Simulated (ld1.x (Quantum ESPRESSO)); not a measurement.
# Zirconium: generating and testing a PAW potential

Do these settings give a usable potential? It is generated, then checked for transferability, scattering, ghosts and hardness.

Method: ld1.x (Quantum ESPRESSO) 7.5, PBE, scalar-relativistic.

## 1. Settings

Typed settings, in words:

- element: zirconium (Zr, Z = 40)
- type: PAW
- frozen core: [Ar] 3d10
- valence charge: 12
- reference configuration: 4s2 4p6 4d2 5s2 5p0
- partial waves: 4s (bound): rcut 1.95, rcutus 2.30 bohr; 5s (bound): rcut 1.95, rcutus 2.30 bohr; 4p (bound): rcut 1.80, rcutus 2.20 bohr; 5p (bound, empty): rcut 1.80, rcutus 2.20 bohr; 4d (bound): rcut 1.50, rcutus 1.85 bohr; 4d channel at 0.05 Ry: rcut 1.50, rcutus 1.85 bohr
- local potential: all-electron potential smoothed inside 1.55 bohr (lloc = -2)
- core correction: Bessel-smoothed model core inside 1.55 bohr
- augmentation charge: PSQ, inside the norm-conserving radii

An earlier all-electron run gives the scale for the radii.

All-electron outer shells of the reference configuration (PBE, scalar-relativistic, ld1.x):

```json
{"shell": "3p", "level (eV)": "-317.66", "outermost node (bohr)": "0.18", "outermost maximum (bohr)": "0.40"}
{"shell": "3d", "level (eV)": "-174.71", "outermost node (bohr)": "–", "outermost maximum (bohr)": "0.35"}
{"shell": "4s", "level (eV)": "-54.50", "outermost node (bohr)": "0.55", "outermost maximum (bohr)": "1.08"}
{"shell": "4p", "level (eV)": "-32.46", "outermost node (bohr)": "0.56", "outermost maximum (bohr)": "1.17"}
{"shell": "5s", "level (eV)": "-4.44", "outermost node (bohr)": "1.47", "outermost maximum (bohr)": "3.15"}
{"shell": "4d", "level (eV)": "-3.60", "outermost node (bohr)": "0.58", "outermost maximum (bohr)": "1.59"}
{"shell": "5p", "level (eV)": "-1.47", "outermost node (bohr)": "1.70", "outermost maximum (bohr)": "4.15"}
```

## 2. Generating the potential

Input file Zr.in:

```
 &input
   title='Zr', zed=40., rel=1, dft='PBE', iswitch=3,
   config='[Kr] 4d2 5s2 5p0',
   nld=3, rlderiv=2.50, eminld=-6.0, emaxld=5.0, deld=0.02
 /
 &inputp
   pseudotype=3, lpaw=.true., tm=.true., lloc=-2, rcloc=1.55,
   nlcc=.true., new_core_ps=.true., rcore=1.55,
   which_augfun='PSQ', rmatch_augfun_nc=.true.,
   file_pseudopw='Zr.UPF', file_wfcaegen='ae.wfc', file_wfcncgen='nc.wfc', file_beta='beta', file_chi='chi', file_wfcusgen='us.wfc'
 /
6
4S  1  0   2.00   0.00  1.95  2.30  0.0
5S  2  0   2.00   0.00  1.95  2.30  0.0
4P  2  1   6.00   0.00  1.80  2.20  0.0
5P  3  1   0.00   0.00  1.80  2.20  0.0
4D  3  2   2.00   0.00  1.50  1.85  0.0
4D  3  2   0.00   0.05  1.50  1.85  0.0
 &test
   configts(1)='4s2 4p6 4d2 5s2 5p0'
 /
```

Command:

```bash
ld1.x < Zr.in > Zr.out
```

Output in Zr.out (without the banner and most projector matrices):

```text
     Program LD1 v.7.5
     --------------------------- All-electron run ----------------------------

     Zr
     scalar relativistic calculation

     atomic number is 40.00
     dft =PBE   lsd =0 sic =0 latt =0  beta=0.20 tr2=1.0E-14
     Exchange-correlation= PBE
                           (   1   4   3   4   0   0   0)
     mesh =1225 r(mesh) = 100.59681 a.u. xmin = -7.00 dx = 0.01250
     1 Ry =  13.60569312 eV, c = 137.03599908

     n l     nl                  e(Ry)          e(Ha)          e(eV)
     1 0     1S 1( 2.00)     -1310.1237      -655.0619    -17825.1411
     2 0     2S 1( 2.00)      -181.5303       -90.7651     -2469.8452
     2 1     2P 1( 6.00)      -161.8775       -80.9388     -2202.4559
     3 0     3S 1( 2.00)       -29.7501       -14.8750      -404.7707
     3 1     3P 1( 6.00)       -23.3474       -11.6737      -317.6579
     4 0     4S 1( 2.00)        -4.0060        -2.0030       -54.5045
     4 1     4P 1( 6.00)        -2.3859        -1.1929       -32.4614
     3 2     3D 1(10.00)       -12.8408        -6.4204      -174.7080
     4 2     4D 1( 2.00)        -0.2645        -0.1323        -3.5989
     5 0     5S 1( 2.00)        -0.3263        -0.1631        -4.4392
     5 1     5P 1( 0.00)        -0.1080        -0.0540        -1.4693

     final scf error:  3.8E-15 reached in  25 iterations

     Etot =   -7197.066779 Ry,   -3598.533389 Ha,  -97921.081979 eV

     Ekin =    7400.180090 Ry,    3700.090045 Ha,  100684.579354 eV
     Encl =  -17329.433663 Ry,   -8664.716831 Ha, -235778.956414 eV
     Eh   =    2959.970718 Ry,    1479.985359 Ha,   40272.453242 eV
     Exc  =    -227.783923 Ry,    -113.891962 Ha,   -3099.158161 eV

     normalization and overlap integrals

     s(1S/1S) =  1.000000  <r> =   0.0371  <r2> =    0.0019  r(max) =   0.0241
     s(2S/2S) =  1.000000  <r> =   0.1626  <r2> =    0.0312  r(max) =   0.1368
     s(2P/2P) =  1.000000  <r> =   0.1417  <r2> =    0.0245  r(max) =   0.1093
     s(3S/3S) =  1.000000  <r> =   0.4585  <r2> =    0.2410  r(max) =   0.4060
     s(3P/3P) =  1.000000  <r> =   0.4621  <r2> =    0.2489  r(max) =   0.4010
     s(4S/4S) =  1.000000  <r> =   1.2129  <r2> =    1.6687  r(max) =   1.0764
     s(4P/4P) =  1.000000  <r> =   1.3687  <r2> =    2.1516  r(max) =   1.1748
     s(3D/3D) =  1.000000  <r> =   0.4525  <r2> =    0.2477  r(max) =   0.3495
     s(4D/4D) =  1.000000  <r> =   2.2977  <r2> =    6.6283  r(max) =   1.5859
     s(5S/5S) =  1.000000  <r> =   3.7281  <r2> =   15.8828  r(max) =   3.1538
     s(5P/5P) =  1.000000  <r> =   5.1644  <r2> =   31.0604  r(max) =   4.1521

     ------------------------ End of All-electron run ------------------------

     --------------------- Generating PAW atomic setup --------------------

      Generating local potential from pseudized AE potential:
      Matching radius rcloc =   1.5500
      Enforcing V''(0)=0 (lloc=-2)

      Local pseudo, rcloc= 1.547 Estimated cut-off energy=    13.05 Ry

      Computing core charge for nlcc:

       r > 1.57 : true rho core
      Core charge pseudized with two Bessel functions
      Integrated core pseudo-charge :   0.51
      Wfc-us  4S rcutus= 2.307  Estimated cut-off energy=    10.72 Ry
      Wfc-us  5S rcutus= 2.307  Estimated cut-off energy=    21.97 Ry
      Wfc-us  4P rcutus= 2.195  Estimated cut-off energy=    17.68 Ry
      Wfc-us  5P rcutus= 2.195  Estimated cut-off energy=    32.82 Ry
      Wfc-us  4D rcutus= 1.842  Estimated cut-off energy=    33.08 Ry
      Wfc-us  4D rcutus= 1.842  Estimated cut-off energy=    33.84 Ry

     Required augmentation: PSQ   radius:    2.300000

     Q pseudized with Bessel functions
     Expected ecutrho=     171.9964 due to l1=  2   l2=  2

     Estimated PAW energy = -306.677749 Ryd

     The PAW screened D coefficients
     1.61155     2.82238     0.00000     0.00000     0.00000     0.00000
     2.82238     1.88137     0.00000     0.00000     0.00000     0.00000
     0.00000     0.00000    -0.29327     0.41532     0.00000     0.00000
     0.00000     0.00000     0.41532     0.08601     0.00000     0.00000
     0.00000     0.00000     0.00000     0.00000    -0.09988    -0.08135
     0.00000     0.00000     0.00000     0.00000    -0.08135    -0.06564

     The PAW descreened D coefficients (US)
     1.48564    -0.15278     0.00000     0.00000     0.00000     0.00000
    -0.15278    -1.40581     0.00000     0.00000     0.00000     0.00000
     0.00000     0.00000     0.96243    -0.28797     0.00000     0.00000
     0.00000     0.00000    -0.28797    -0.71378     0.00000     0.00000
     0.00000     0.00000     0.00000     0.00000     0.07715     0.07091
     0.00000     0.00000     0.00000     0.00000     0.07091     0.06491

     ------------------- End of pseudopotential generation -------------------

     [... the all-electron block is printed once more ...]


     Computing logarithmic derivative in   2.50275
     Computing logarithmic derivative in   2.50275
     Computing the partial wave expansion
     R is outside the sphere for l=    0 j= 0.00
     R is outside the sphere for l=    0 j= 0.00
     R is outside the sphere for l=    1 j= 0.00
     R is outside the sphere for l=    1 j= 0.00
     R is outside the sphere for l=    2 j= 0.00
     R is outside the sphere for l=    2 j= 0.00

     ---------------------- Testing the pseudopotential ----------------------

     Zr
     scalar relativistic calculation

     atomic number is 40.00   valence charge is 12.00
     dft = SLA  PW   PBX  PBC   lsd =0 sic =0 latt =0  beta=0.20 tr2=1.0E-14
     mesh =1225 r(mesh) = 100.59681 xmin = -7.00 dx = 0.01250

     n l     nl             e AE (Ry)        e PS (Ry)    De AE-PS (Ry)
     1 0     4S   1( 2.00)       -4.00601       -4.00598       -0.00003
     2 1     4P   1( 6.00)       -2.38587       -2.38584       -0.00003
     3 2     4D   1( 2.00)       -0.26451       -0.26450       -0.00001
     2 0     5S   1( 2.00)       -0.32628       -0.32627       -0.00000
     3 1     5P   1( 0.00)       -0.10799       -0.10799       -0.00000

     eps = 6.3E-16  iter =  6

     Etot =   -7197.066779 Ry,   -3598.533389 Ha,  -97921.081979 eV
     Etotps =  -306.677744 Ry,    -153.338872 Ha,   -4172.563275 eV

     Ekin =     136.687908 Ry,      68.343954 Ha,    1859.733735 eV
     Encl =    -289.449613 Ry,    -144.724806 Ha,   -3938.162604 eV
     Ehrt =      73.867955 Ry,      36.933978 Ha,    1005.024728 eV
     Ecxc =    -227.783995 Ry,    -113.891997 Ha,   -3099.159134 eV
     (Ecc =      -0.397241 Ry,      -0.198621 Ha,      -5.404741 eV)

     ---------------------- End of pseudopotential test ----------------------
```

It took 1.6 s on 1 thread of Neoverse-V1, shared host. (Generation and the later configuration tests together.)

Partial waves on a coarse radial grid (AE all-electron, PS pseudo):

| r (bohr) | 4d AE | 4d PS |
| --- | --- | --- |
| 0.115 | -0.1232 | 0.0017 |
| 0.230 | -0.2823 | 0.0129 |
| 0.345 | -0.2825 | 0.0412 |
| 0.460 | -0.1684 | 0.0907 |
| 0.575 | -0.0087 | 0.1611 |
| 0.690 | 0.1542 | 0.2479 |
| 0.805 | 0.3001 | 0.3434 |
| 0.920 | 0.4214 | 0.4384 |
| 1.035 | 0.5164 | 0.5240 |
| 1.150 | 0.5865 | 0.5933 |
| 1.265 | 0.6346 | 0.6429 |
| 1.380 | 0.6644 | 0.6726 |
| 1.495 | 0.6795 | 0.6853 |
| 1.610 | 0.6832 | 0.6858 |
| 1.725 | 0.6781 | 0.6786 |
| 1.840 | 0.6667 | 0.6667 |
| 1.955 | 0.6507 | 0.6507 |
| 2.070 | 0.6315 | 0.6315 |
| 2.185 | 0.6103 | 0.6103 |
| 2.300 | 0.5878 | 0.5878 |
| 2.415 | 0.5646 | 0.5646 |
| 2.530 | 0.5413 | 0.5413 |
| 2.645 | 0.5181 | 0.5181 |
| 2.760 | 0.4953 | 0.4953 |
| 2.875 | 0.4729 | 0.4729 |
| 2.990 | 0.4511 | 0.4511 |

## 3. Configuration tests

Input file Zr.test.in:

```
 &input
   title='Zr', zed=40., rel=1, dft='PBE', iswitch=2,
   config='[Kr] 4d2 5s2 5p0'
 /
 &test
   file_pseudo='Zr.UPF', nconf=8,
   configts(1)='4s2 4p6 4d2 5s2 5p0',
   configts(2)='4s2 4p6 4d2 5s1 5p0',
   configts(3)='4s2 4p6 4d2 5s0 5p0',
   configts(4)='4s2 4p6 4d1 5s0 5p0',
   configts(5)='4s2 4p6 4d0 5s0 5p0',
   configts(6)='4s2 4p6 4d3 5s0 5p0',
   configts(7)='4s2 4p6 4d2 5s0 5p2',
   configts(8)='4s2 4p6 4d3 5s1 5p0'
 /
```

Command:

```bash
ld1.x < Zr.test.in > Zr.test.out
```

Zr.test.out, the pseudopotential blocks:

```text
     ---------------------- Testing the pseudopotential ----------------------

     Zr
     scalar relativistic calculation

     atomic number is 40.00   valence charge is 12.00
     dft =SLA  PW   PBX  PBC   lsd =0 sic =0 latt =0  beta=0.20 tr2=1.0E-14
     mesh =1225 r(mesh) = 100.59681 xmin = -7.00 dx = 0.01250

     n l     nl             e AE (Ry)        e PS (Ry)    De AE-PS (Ry)
     1 0     4S   1( 2.00)       -4.00601       -4.00598       -0.00003
     2 1     4P   1( 6.00)       -2.38587       -2.38584       -0.00003
     3 2     4D   1( 2.00)       -0.26451       -0.26450       -0.00001
     2 0     5S   1( 2.00)       -0.32628       -0.32627       -0.00000
     3 1     5P   1( 0.00)       -0.10799       -0.10799       -0.00000

     eps = 6.2E-16  iter =  6

     Etot =   -7197.066779 Ry,   -3598.533389 Ha,  -97921.081979 eV
     Etotps =  -306.677744 Ry,    -153.338872 Ha,   -4172.563275 eV

     Ekin =     136.687908 Ry,      68.343954 Ha,    1859.733735 eV
     Encl =    -289.449613 Ry,    -144.724806 Ha,   -3938.162604 eV
     Ehrt =      73.867955 Ry,      36.933978 Ha,    1005.024728 eV
     Ecxc =    -227.783995 Ry,    -113.891997 Ha,   -3099.159134 eV
     (Ecc =      -0.397241 Ry,      -0.198621 Ha,      -5.404741 eV)

     ---------------------- End of pseudopotential test ----------------------

     ---------------------- Testing the pseudopotential ----------------------

     Zr
     [...]
     n l     nl             e AE (Ry)        e PS (Ry)    De AE-PS (Ry)
     1 0     4S   1( 2.00)       -4.49658       -4.49651       -0.00007
     2 1     4P   1( 6.00)       -2.87681       -2.87681        0.00000
     3 2     4D   1( 2.00)       -0.73368       -0.73368        0.00000
     2 0     5S   1( 1.00)       -0.73090       -0.73088       -0.00002
     3 1     5P   1( 0.00)       -0.46021       -0.46020       -0.00001

     eps = 1.4E-15  iter =  9

     Etot =   -7196.542213 Ry,   -3598.271106 Ha,  -97913.944892 eV
     Etotps =  -306.153118 Ry,    -153.076559 Ha,   -4165.425373 eV
     dEtot_ae =       0.524566 Ry
     dEtot_ps =       0.524626 Ry,   Delta E=      -0.000060 Ry

     [...]
     ---------------------- End of pseudopotential test ----------------------

     ---------------------- Testing the pseudopotential ----------------------

     Zr
     [...]
     n l     nl             e AE (Ry)        e PS (Ry)    De AE-PS (Ry)
     1 0     4S   1( 2.00)       -5.07046       -5.07052        0.00006
     2 1     4P   1( 6.00)       -3.44852       -3.44862        0.00010
     3 2     4D   1( 2.00)       -1.27152       -1.27156        0.00004
     2 0     5S   1( 0.00)       -1.17881       -1.17886        0.00006
     3 1     5P   1( 0.00)       -0.85757       -0.85753       -0.00004

     eps = 8.6E-15  iter = 14

     Etot =   -7195.591120 Ry,   -3597.795560 Ha,  -97901.004620 eV
     Etotps =  -305.201895 Ry,    -152.600948 Ha,   -4152.483330 eV
     dEtot_ae =       1.475659 Ry
     dEtot_ps =       1.475849 Ry,   Delta E=      -0.000190 Ry

     [...]
     ---------------------- End of pseudopotential test ----------------------

     ---------------------- Testing the pseudopotential ----------------------

     Zr
     [...]
     n l     nl             e AE (Ry)        e PS (Ry)    De AE-PS (Ry)
     1 0     4S   1( 2.00)       -5.99378       -5.99215       -0.00163
     2 1     4P   1( 6.00)       -4.34899       -4.34764       -0.00134
     3 2     4D   1( 1.00)       -2.07285       -2.07214       -0.00071
     2 0     5S   1( 0.00)       -1.78561       -1.78562        0.00001
     3 1     5P   1( 0.00)       -1.39421       -1.39343       -0.00078

     eps = 6.2E-15  iter = 17

     Etot =   -7193.928092 Ry,   -3596.964046 Ha,  -97878.377969 eV
     Etotps =  -303.539135 Ry,    -151.769567 Ha,   -4129.860321 eV
     dEtot_ae =       3.138687 Ry
     dEtot_ps =       3.138609 Ry,   Delta E=       0.000078 Ry

     [...]
     ---------------------- End of pseudopotential test ----------------------
```

4 tests gave no usable energy difference (4s2 4p6 4d0 5s0 5p0; 4s2 4p6 4d3 5s0 5p0; 4s2 4p6 4d2 5s0 5p2; 4s2 4p6 4d3 5s1 5p0); the test run stopped with "negative rho".

Energies count from the reference configuration 4s2 4p6 4d2 5s2 5p0; the error is all-electron less pseudo.

```tsv
valence configuration	charge	ΔE all-electron (eV)	error AE − PS (meV)
4s2 4p6 4d2 5s1 5p0	+1	7.137	-0.8
4s2 4p6 4d2 5s0 5p0	+2	20.077	-2.6
4s2 4p6 4d1 5s0 5p0	+3	42.704	+1.1
```

## 4. Logarithmic derivatives

Taken from the files of the generation run. The phase is arctan(r·u′/u) with u = r·R, unwrapped, with energies in Ry. A pole is an energy at which the radial function vanishes at the test radius. The pseudo phase is shifted by a multiple of π to meet the all-electron one at the reference energy. Levels narrower than the energy grid can be missing from the poles. Left out: p, where the overlap operator is not positive , so their phases aren't trusted. The last column is the largest difference on the grid between −1 and +1 Ry.

| channel | radius (bohr) | reference (Ry) | poles AE | poles PS | window around the reference with phases within 0.05 rad (Ry) | largest difference near zero (rad) |
| --- | --- | --- | --- | --- | --- | --- |
| s | 2.50 | -0.33 | -3.90, 3.88 | -3.90, 3.69 | the whole range | 0.003 |
| d | 2.50 | -0.26 | 0.61 | 0.61 | the whole range | 0.000 |

Phases (rad) along the scan:

| E (Ry) | s AE | s PS | d AE | d PS |
| --- | --- | --- | --- | --- |
| -6.00 | 1.377 | 1.377 | 1.404 | 1.404 |
| -5.48 | 1.359 | 1.359 | 1.395 | 1.395 |
| -4.96 | 1.329 | 1.329 | 1.385 | 1.385 |
| -4.44 | 1.234 | 1.234 | 1.374 | 1.374 |
| -3.92 | -1.542 | -1.542 | 1.359 | 1.359 |
| -3.40 | -1.740 | -1.740 | 1.341 | 1.341 |
| -2.88 | -1.792 | -1.792 | 1.317 | 1.317 |
| -2.36 | -1.834 | -1.834 | 1.282 | 1.282 |
| -1.84 | -1.885 | -1.885 | 1.226 | 1.226 |
| -1.32 | -1.958 | -1.958 | 1.118 | 1.118 |
| -0.80 | -2.078 | -2.078 | 0.793 | 0.793 |
| -0.28 | -2.325 | -2.325 | -0.699 | -0.699 |
| 0.24 | -2.931 | -2.932 | -1.425 | -1.425 |
| 0.76 | -3.829 | -3.832 | -1.608 | -1.608 |
| 1.28 | -4.277 | -4.281 | -1.709 | -1.709 |
| 1.80 | -4.467 | -4.471 | -1.799 | -1.800 |
| 2.32 | -4.568 | -4.573 | -1.916 | -1.917 |
| 2.84 | -4.631 | -4.638 | -2.130 | -2.131 |
| 3.36 | -4.676 | -4.686 | -2.683 | -2.686 |
| 3.88 | -4.712 | -4.727 | -3.734 | -3.733 |
| 4.40 | -4.743 | -4.766 | -4.252 | -4.249 |
| 4.92 | -4.772 | -4.812 | -4.447 | -4.445 |

## 5. Cutoff and ghost test in a Bessel basis

This step uses the generator's waves and projectors in a separate script. Basis: spherical Bessel functions vanishing at 20 bohr, q² up to the cutoff; potential fixed at the reference.

No cutoffs are read. The overlap operator is not positive in p (lowest eigenvalue -0.067), so the test is not defined there. The ghost test is not conclusive.

## 6. Summary of results

| quantity | value |
| --- | --- |
| cutoffs | not determined |
| bound ghosts | not determined |
| largest test error (AE − PS) | -2.6 meV, for 4s2 4p6 4d2 5s0 5p0 (4 tests unsolved) |
| largest phase difference near zero energy, channels read | 0.003 rad |
| lowest eigenvalue of the overlap (Bessel basis) | -0.067 (p) |
| density cutoff estimated by the generator | 172 Ry |

The overlap operator is not positive definite in p, so a plane-wave run would break down once the basis is large enough. By total energies transferability is very good where solved: the largest error is 2.6 meV on 20.1 eV, for 4s2 4p6 4d2 5s0 5p0. The test run broke off, so later configurations gave nothing; the verdict rests on few tests. No cutoffs are read. Ghosts could not be judged. Near zero energy the phases of the channels with partial waves that could be evaluated agree within 0.003 rad. These are tests on the free atom; a crystal test is still owed.
